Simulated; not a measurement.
# Fe: a single-point run

The task is a single-point run on Fe. The structure is shown as the input types it.

Program: an electronic-structure code. Level of theory: DFT, PBEsol, all-electron PAW with datasets made for the crystal, scalar-relativistic. These are calculated values, not measurements.

19 further runs of the same task are left out: 19 that didn't finish.

### 1 The structure to begin with

Symmetry: P-1, No. 2, triclinic system. Conventional cell: a = 2.407 Å, b = 2.638 Å, c = 4.259 Å, α = 89.96°, β = 89.90°, γ = 63.01°. Fe (site symmetry 1) is surrounded by 12 Fe at 2.41 to 2.68 Å.

Coordinates:

```xyz
2
Lattice="2.4073 0.0000 0.0000 1.1972 2.3508 0.0000 0.0072 -0.0002 4.2588" Properties=species:S:1:pos:R:3 pbc="T T T"
Fe    3.0054    1.8112    3.1941
Fe    0.6063    0.5394    1.0647
```

### 2 The calculation

Contents of input.yaml:

```yaml
crystal:
  lattice:
    - [2.407295261, 0.0, 0.0]
    - [1.1972384527, 2.3507854133, 0.0]
    - [0.0072334265, -0.000160415, 4.2587953875]
  atoms:
    - { symbol: Fe, position: [0.86300463, 0.77051534, 0.7500009], spin: 3.0 }
    - { symbol: Fe, position: [0.13699537, 0.22948466, 0.2499991], spin: 3.0 }
magnetization:
  spin_polarized: true
kpoints:
  mp_grid: { grid: [19, 17, 10] }
scf:
  occupations: { method: fermi_dirac, width: 0.05 }
hamiltonian:
  xc: pbesol
  pseudopotentials: { kind: all_electron, datasets: crystal }
output:
  forces: true
  stress: true
  eigenvalues: true
  efg: { contact_densities: true }
```

Launch:

```
dft run input.yaml --threads 1 --pin off --max-ram 3072MiB --backend cpu --events-out ev --progress --plain --runs-dir out
```

What happens when this is run?

Nothing was computed: the input was turned down at the start. The line that matters: «memory limit exceeded: the `scf loop` phase needs 6.27 GiB against the run's memory maximum of 3.00 GiB; largest carriers: site augmentations 5.26 GiB, wavefunctions 0.38 GiB, unmodelled-tail allowance 0.28 GiB ...»

The run needs more memory than it was given. It asks for 6.27 GiB, and 3.00 GiB are there.

Remedy: give it more memory, or shrink what the message names as the largest carriers.

The run behind this (2 atoms in its input) lasted 0.65 s of wall time on one thread of Arm Neoverse V1. The host was shared with other jobs. The program was a development build.
